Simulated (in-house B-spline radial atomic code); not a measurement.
# Rg³⁰⁺: ionisation energy by several methods

How far do functionals differ on the ionisation energy of Rg³⁰⁺? Each run solves Rg³⁰⁺ and then the next ion ([Xe] 4f14 5d10 5f1 6s1).

The numbers are computed with in-house B-spline radial atomic code version 1 (scalar-relativistic (X2C), several functionals, spin-polarised, exact exchange averaged over the configuration; spherical all-electron atom at the radial basis limit), except any that are marked as measured or tabulated.

## Step 1: Starting point

* element: roentgenium (Z = 111)
* charge: +30
* electrons: 81
* configuration: [Xe] 4f14 5d10 5f1 6s2
* nucleus: Fermi, rms radius 6.052 fm

The outer shells:

[Xe] 4f14 5d10 5f1 6s2
```
[Xe] core
4f [↑↓][↑↓][↑↓][↑↓][↑↓][↑↓][↑↓]
5d [↑↓][↑↓][↑↓][↑↓][↑↓]
5f [↑ ][  ][  ][  ][  ][  ][  ]
6s [↑↓]
```

Where spins are not typed, each open shell is filled with up spins first.

The configuration is taken from the isoelectronic series, and need not be the lowest at this charge.

## Step 2: M06-2X

Input settings:

```ini
Z = 111
electrons = 81.0
configuration = [Xe] 4f14 5d10 5f1 6s2
hamiltonian = x2c
method = m062x
spin_polarised = True
nucleus = fermi
rms_radius = 6.0522139476378785
mass_number = 282
atomic_mass = 282.169343
speed_of_light = 137.035999084
exact_exchange = averaged over the configuration
```

Started as:

```console
$ python run_scf.py task.json out
```

One command runs all members of the session, one after another, from task.json.

From the run's result record (rounded, not every field):

```text
status: converged
scf [iteration, energy, orbital gradient]:
  - [1, -45522.3769828, 0.374]
  - [2, -45522.4099722, 0.00417]
  - [3, -45522.4100701, 0.0041]
  - [4, -45522.410102, 0.00373]
  - [5, -45522.4101405, 0.00304]
  - [6, -45522.4101775, 0.00251]
  - [7, -45522.4102092, 0.00225]
  - [8, -45522.4102403, 0.00113]
  - [9, -45522.4102495, 0.0007]
  - [10, -45522.4102576, 0.000714]
  - [11, -45522.4102579, 0.000509]
  - [12, -45522.4102581, 0.000384]
  - [13, -45522.4102573, 0.000832]
  - [14, -45522.4102581, 0.000465]
  - [15, -45522.4102584, 0.000183]
  - [16, -45522.4102584, 5.21e-05]
  - [17, -45522.4102584, 4.48e-05]
  - [18, -45522.4102584, 1.25e-06]
  - [19, -45522.4102584, 5.06e-08]
energy [hartree]: {"total": -45522.4102585, "kinetic": 64491.7106208, "nuclear": -123067.813561, "coulomb": 13724.2169887, "exact_exchange": -353.032132891, "xc": -317.492174283}
orbitals [hartree, bohr; first row names the columns]:
  - ["name", "occ", "eps", "<r>", "<r^2>", "<1/r>", "r_max"]
  - ["1s up", 1.0, -6903.6908, 0.0089259, 0.00012123, 227.51, 0.004247]
  - ["1s down", 1.0, -6903.691, 0.0089259, 0.00012123, 227.51, 0.004247]
  - ["2s up", 1.0, -1425.8959, 0.04065, 0.0020389, 56.756, 0.034635]
  - ["2s down", 1.0, -1425.895, 0.04065, 0.0020389, 56.756, 0.034635]
  - ["2p up", 3.0, -1104.9192, 0.040825, 0.0020727, 32.448, 0.030973]
  - ["2p down", 3.0, -1104.9181, 0.040825, 0.0020727, 32.449, 0.030973]
  - ["3s up", 1.0, -406.05348, 0.10844, 0.013648, 19.002, 0.10115]
  - ["3s down", 1.0, -406.03887, 0.10844, 0.013648, 19.002, 0.10114]
  - ["3p up", 3.0, -319.8906, 0.11677, 0.015971, 12.729, 0.10815]
  - ["3p down", 3.0, -319.87281, 0.11677, 0.015971, 12.729, 0.10815]
  - ["3d up", 5.0, -259.3251, 0.10928, 0.013954, 10.962, 0.090195]
  - ["3d down", 5.0, -259.30293, 0.10927, 0.013953, 10.963, 0.090192]
  - ["4s up", 1.0, -138.1076, 0.2324, 0.061237, 7.8534, 0.22415]
  - ["4s down", 1.0, -138.09496, 0.2324, 0.061235, 7.8535, 0.22415]
  - ["4p up", 3.0, -109.79676, 0.25764, 0.075587, 5.7467, 0.24758]
  - ["4p down", 3.0, -109.7832, 0.25762, 0.075578, 5.747, 0.24758]
  - ["4d up", 5.0, -86.948396, 0.26763, 0.082351, 4.9943, 0.25195]
  - ["4d down", 5.0, -86.93335, 0.26759, 0.082326, 4.9949, 0.25194]
  - ["5s up", 1.0, -57.393596, 0.45017, 0.22668, 3.6438, 0.44207]
  - ["5s down", 1.0, -57.356575, 0.45005, 0.22656, 3.6454, 0.44194]
  - ["5p up", 3.0, -47.240008, 0.50642, 0.28738, 2.8314, 0.49674]
  - ["5p down", 3.0, -47.189416, 0.50626, 0.2872, 2.8326, 0.49663]
  - ["4f up", 7.0, -66.749569, 0.25352, 0.073905, 4.6081, 0.21139]
  - ["4f down", 7.0, -66.723764, 0.25351, 0.073897, 4.6079, 0.21143]
  - ["5d up", 5.0, -38.268915, 0.55533, 0.34726, 2.4457, 0.54087]
  - ["5d down", 5.0, -38.195564, 0.55525, 0.34717, 2.446, 0.54085]
  - ["5f up", 1.0, -30.367909, 0.59606, 0.40334, 2.1582, 0.5684]
  - ["6s up", 1.0, -30.008889, 0.79025, 0.69331, 1.9439, 0.79904]
  - ["6s down", 1.0, -29.969792, 0.79116, 0.69482, 1.9404, 0.79959]
sum_r [bohr^k]: {"-1": 1206.662, "1": 22.25887, "2": 10.15399}
radius_at_0.001 [bohr]: 1.575
radius_enclosing_fraction [bohr]: {"0.5": 0.2191, "0.9": 0.6029, "0.99": 0.9505}
slater [hartree]:
  F0(5f up,5f up): 1.5039
  F2(5f up,5f up): 0.78129
  F4(5f up,5f up): 0.53336
  F6(5f up,5f up): 0.40264
  F0(5f up,6s up): 1.2592
  G3(5f up,6s up): 0.27262
  F0(5f up,6s down): 1.2582
  F0(6s up,6s up): 1.1323
  F0(6s up,6s down): 1.1317
  F0(6s down,6s down): 1.131
ionisation_energy [hartree]: 30.2117994
```

Wall time 1.4 s (1 thread, shared host).

The run also solves the next ion with the same method; the record keeps the difference, ionisation_energy. radius_at_0.001 is where the density falls to 0.001 electrons per bohr³. Meta-GGA runs start from a PBE run whose iterations are not counted.

Radial density 4πr²n(r) and radial functions P(r) = rR(r):

```
r (bohr)      4πr²n    5f up  6s down
 0.00114      121.7   0.0000   0.2849
 0.00172      156.1   0.0000   0.3145
 0.00259      186.3   0.0000   0.3271
 0.00391      201.2   0.0000   0.3069
 0.00589      190.4   0.0001   0.2325
 0.00888      159.9   0.0005   0.0847
  0.0134      147.8   0.0021  -0.1293
  0.0202      191.4   0.0082  -0.3287
  0.0304      233.8   0.0303  -0.3360
  0.0458      194.2   0.1005   0.0056
  0.0690      199.9   0.2819   0.4554
   0.104      218.5   0.6177   0.2564
   0.157      150.6   0.9157  -0.5653
   0.236      171.7   0.6003  -0.2493
   0.356      78.31  -0.5762   0.8971
   0.537      54.72  -1.4822  -0.1935
   0.809      15.33  -1.0101  -1.4353
    1.22     0.7876  -0.2101  -0.5477
    1.84   0.002022  -0.0085  -0.0309
    2.77  2.155e-07  -0.0001   0.0000
```

On the record's full grid the radial density has clear maxima near r = 0.0039, 0.030, 0.085, 0.24 bohr.

## Step 3: ωB97X

Changes to the settings of step 2:

```diff
@@ -4,3 +4,3 @@
 hamiltonian = x2c
-method = m062x
+method = wb97x
 spin_polarised = True
```

Result record:

```text
status: converged
scf [iteration, energy, orbital gradient]:
  - [1, -45411.4428442, 4.46]
  - [2, -45505.4040396, 1.74]
  - [3, -45521.0320872, 0.502]
  - [4, -45522.3844464, 0.153]
  - [5, -45522.4897875, 0.0618]
  - [6, -45522.5118811, 0.00489]
  - [7, -45522.5119593, 8.11e-05]
  - [8, -45522.5119593, 5.13e-06]
  - [9, -45522.5119593, 3.74e-07]
energy [hartree]: {"total": -45522.5119593, "kinetic": 64510.5061384, "nuclear": -123085.545079, "coulomb": 13723.3270986, "exact_exchange": -114.482510591, "xc": -556.317606809}
orbitals [hartree, bohr; first row names the columns]:
  - ["name", "occ", "eps", "<r>"]
  - ["1s up", 1.0, -6885.719, 0.0089278]
  - ["1s down", 1.0, -6885.7191, 0.0089278]
  - ["2s up", 1.0, -1420.6623, 0.040638]
  - ["2s down", 1.0, -1420.6616, 0.040638]
  - ["2p up", 3.0, -1100.3263, 0.040826]
  - ["2p down", 3.0, -1100.3255, 0.040826]
  - ["3s up", 1.0, -403.75063, 0.10837]
  - ["3s down", 1.0, -403.73401, 0.10836]
  - ["3p up", 3.0, -317.79481, 0.11673]
  - ["3p down", 3.0, -317.77577, 0.11673]
  - ["3d up", 5.0, -257.52516, 0.10927]
  - ["3d down", 5.0, -257.50784, 0.10926]
  - ["4s up", 1.0, -136.988, 0.2322]
  - ["4s down", 1.0, -136.97859, 0.23221]
  - ["4p up", 3.0, -108.80673, 0.25736]
  - ["4p down", 3.0, -108.79881, 0.25735]
  - ["4d up", 5.0, -86.106534, 0.26761]
  - ["4d down", 5.0, -86.096759, 0.26758]
  - ["5s up", 1.0, -56.837128, 0.45129]
  - ["5s down", 1.0, -56.789906, 0.45112]
  - ["5p up", 3.0, -46.909855, 0.50683]
  - ["5p down", 3.0, -46.853384, 0.5067]
  - ["4f up", 7.0, -66.153532, 0.25351]
  - ["4f down", 7.0, -66.135555, 0.2535]
  - ["5d up", 5.0, -38.127979, 0.5553]
  - ["5d down", 5.0, -38.064125, 0.55528]
  - ["5f up", 1.0, -30.237264, 0.59573]
  - ["6s up", 1.0, -29.896819, 0.78868]
  - ["6s down", 1.0, -29.860462, 0.78932]
sum_r [bohr^k]: {"-1": 1206.923, "1": 22.25702, "2": 10.14721}
ionisation_energy [hartree]: 30.1163692
```

Wall time 1.9 s (1 thread, shared host).

## Step 4: CAM-B3LYP

Changes to the settings of step 3:

```diff
@@ -4,3 +4,3 @@
 hamiltonian = x2c
-method = wb97x
+method = camb3lyp
 spin_polarised = True
```

Result record:

```text
status: converged
scf [iteration, energy, orbital gradient]:
  - [1, -45410.2360303, 4.47]
  - [2, -45503.9310039, 1.75]
  - [3, -45519.7002302, 0.498]
  - [4, -45521.0621439, 0.152]
  - [5, -45521.1666465, 0.062]
  - [6, -45521.1890403, 0.00478]
  - [7, -45521.1891157, 7.4e-05]
  - [8, -45521.1891157, 2.81e-06]
  - [9, -45521.1891157, 8.25e-08]
energy [hartree]: {"total": -45521.1891157, "kinetic": 64502.1066798, "nuclear": -123076.303174, "coulomb": 13722.473808, "exact_exchange": -131.048952835, "xc": -538.417476229}
orbitals [hartree, bohr; first row names the columns]:
  - ["name", "occ", "eps", "<r>"]
  - ["1s up", 1.0, -6887.4752, 0.0089278]
  - ["1s down", 1.0, -6887.4754, 0.0089278]
  - ["2s up", 1.0, -1421.1892, 0.040638]
  - ["2s down", 1.0, -1421.1885, 0.040638]
  - ["2p up", 3.0, -1100.8076, 0.040823]
  - ["2p down", 3.0, -1100.8068, 0.040823]
  - ["3s up", 1.0, -403.97059, 0.10836]
  - ["3s down", 1.0, -403.95349, 0.10836]
  - ["3p up", 3.0, -317.98157, 0.11672]
  - ["3p down", 3.0, -317.96209, 0.11672]
  - ["3d up", 5.0, -257.65807, 0.10926]
  - ["3d down", 5.0, -257.63998, 0.10926]
  - ["4s up", 1.0, -137.07889, 0.23221]
  - ["4s down", 1.0, -137.06862, 0.23222]
  - ["4p up", 3.0, -108.88154, 0.25735]
  - ["4p down", 3.0, -108.87265, 0.25734]
  - ["4d up", 5.0, -86.150313, 0.2676]
  - ["4d down", 5.0, -86.13966, 0.26757]
  - ["5s up", 1.0, -56.840675, 0.45117]
  - ["5s down", 1.0, -56.791971, 0.45099]
  - ["5p up", 3.0, -46.892423, 0.50672]
  - ["5p down", 3.0, -46.833678, 0.50658]
  - ["4f up", 7.0, -66.160705, 0.25353]
  - ["4f down", 7.0, -66.141697, 0.25352]
  - ["5d up", 5.0, -38.08613, 0.55544]
  - ["5d down", 5.0, -38.019139, 0.55541]
  - ["5f up", 1.0, -30.19145, 0.5966]
  - ["6s up", 1.0, -29.890862, 0.79261]
  - ["6s down", 1.0, -29.851939, 0.79315]
sum_r [bohr^k]: {"-1": 1206.789, "1": 22.26611, "2": 10.16414}
ionisation_energy [hartree]: 30.178167
```

It took 2.2 s on 1 thread, shared host.

## Step 5: The ladder

| method | rung | total energy (hartree) | ΔSCF (eV) | −ε highest (eV) |
| --- | --- | --- | --- | --- |
| M06-2X | global hybrid | -45522.4103 | 822.10 | 815.52 (6s down) |
| ωB97X | range-separated hybrid | -45522.5120 | 819.51 | 812.54 (6s down) |
| CAM-B3LYP | range-separated hybrid | -45521.1891 | 821.19 | 812.31 (6s down) |

For the ionisation energy the methods span 2.60 eV, from ωB97X (819.51 eV) to M06-2X (822.10 eV), which is 0.32 % of the mean. No tabulated value is at hand. Relativistic terms that a run leaves out are large in so heavy an atom.

Cost against accuracy (CPU time on one thread of a shared host; * marks runs that also wrote radial tables):

| method | CPU time |
| --- | --- |
| M06-2X* | 1.4 s |
| ωB97X* | 1.9 s |
| CAM-B3LYP | 2.2 s |
